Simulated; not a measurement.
A first try at energies of removing a hydrogen of C2H3ClSSi, SMILES Cl[SiH2]C1=CS1, using the program through its Python package.

Contents of `c2h3clssi.xyz`:
```text
8

Cl   -2.19640    0.61880    0.68330
Si   -0.35480    1.11470    0.03420
C     0.40690   -0.38800   -0.13630
C     0.53860   -1.67690   -0.05120
S     1.94520   -1.04310   -0.58110
H     0.24470    2.02430    1.06230
H    -0.46820    1.86350   -1.23890
H    -0.02400   -2.57020    0.17210
```

The script, `bde_c2h3clssi.py`:
```python
"""Cost of removing each kind of hydrogen from C2H3ClSSi, fragments frozen."""

import dft


def single_point(molecule, charge=0, unpaired=0):
    calc = molecule.calculation().basis(gaussian="cc-pVDZ").functional("r2SCAN", dispersion="d3bj")
    if charge:
        calc = calc.charge(charge)
    if unpaired:
        calc = calc.spin("collinear", total=unpaired)
    report = calc.run().report()
    if report["published_state_doubts"]:
        print("  doubts:", report["published_state_doubts"])
    return report["free_energy_ev"]

def without(molecule, index):
    rest = dft.Crystal.molecule()
    for i, site in enumerate(molecule.cartesian_sites):
        if i != index:
            rest = rest.atom(site.symbol, site.position_ang)
    return rest

molecule = dft.Crystal.molecule_from_extxyz("c2h3clssi.xyz")

whole = single_point(molecule, 0)
hydrogen = single_point(dft.Crystal.molecule().atom("H", (0, 0, 0)), 0, 1)
print(f"E(molecule) = {whole:.5f} eV, E(H) = {hydrogen:.5f} eV")
for index in [6, 7]:
    radical = single_point(without(molecule, index), 0, 1)
    print(f"H{index}: homolysis {23.060548 * (radical + hydrogen - whole):.1f} kcal/mol")
    anion = single_point(without(molecule, index), -1)
    print(f"H{index}: loss of a proton {23.060548 * (anion - whole):.1f} kcal/mol")
```

```console
$ python bde_c2h3clssi.py
DeckWarning: the engine holds no damping parameters fitted to this dispersion correction and functional, so the run takes those fitted to r2scan beside the three-body term, which d3bj leaves out (hamiltonian.dispersion, under Limitations)
Traceback (most recent call last):
  File "bde_c2h3clssi.py", line 26, in <module>
    whole = single_point(molecule, 0)
  File "bde_c2h3clssi.py", line 12, in single_point
    report = calc.run().report()
TypeError: 'dict' object is not callable
```
(Warnings from the package without file and line.)

Why does it end like this?

The fault: report is a dict, not a method. The change:

```diff
--- before
+++ after
@@ -11,3 +11,3 @@
         calc = calc.spin("collinear", total=unpaired)
-    report = calc.run().report()
+    report = calc.run().report
     if report["published_state_doubts"]:
```

The mended script runs so:

```console
$ python bde_c2h3clssi.py
DeckWarning: the engine holds no damping parameters fitted to this dispersion correction and functional, so the run takes those fitted to r2scan beside the three-body term, which d3bj leaves out (hamiltonian.dispersion, under Limitations)
E(molecule) = -33352.92150 eV, E(H) = -13.58415 eV
H6: homolysis 81.6 kcal/mol
H6: loss of a proton 369.5 kcal/mol
H7: homolysis 92.7 kcal/mol
H7: loss of a proton 365.7 kcal/mol
```
(Warnings from the package without file and line.)

Notes:
- Total energies depend on the basis set; only differences at equal settings carry meaning.
- The geometry is a force-field or estimated start, not a minimum of this method, and the basis set is short of its limit. All parts are taken at fixed geometry, without zero-point energy.
- The expectation value of S² is noticeably off S(S+1) in at least one run, so that state is spin-contaminated.
- Anions want diffuse functions, which this basis lacks.
- A dispersion term here runs with damping parameters fitted for another variant or functional.
- Finished in 43 s on 1 thread of Arm Neoverse V2, on a shared host, peak memory 0.28 GiB.
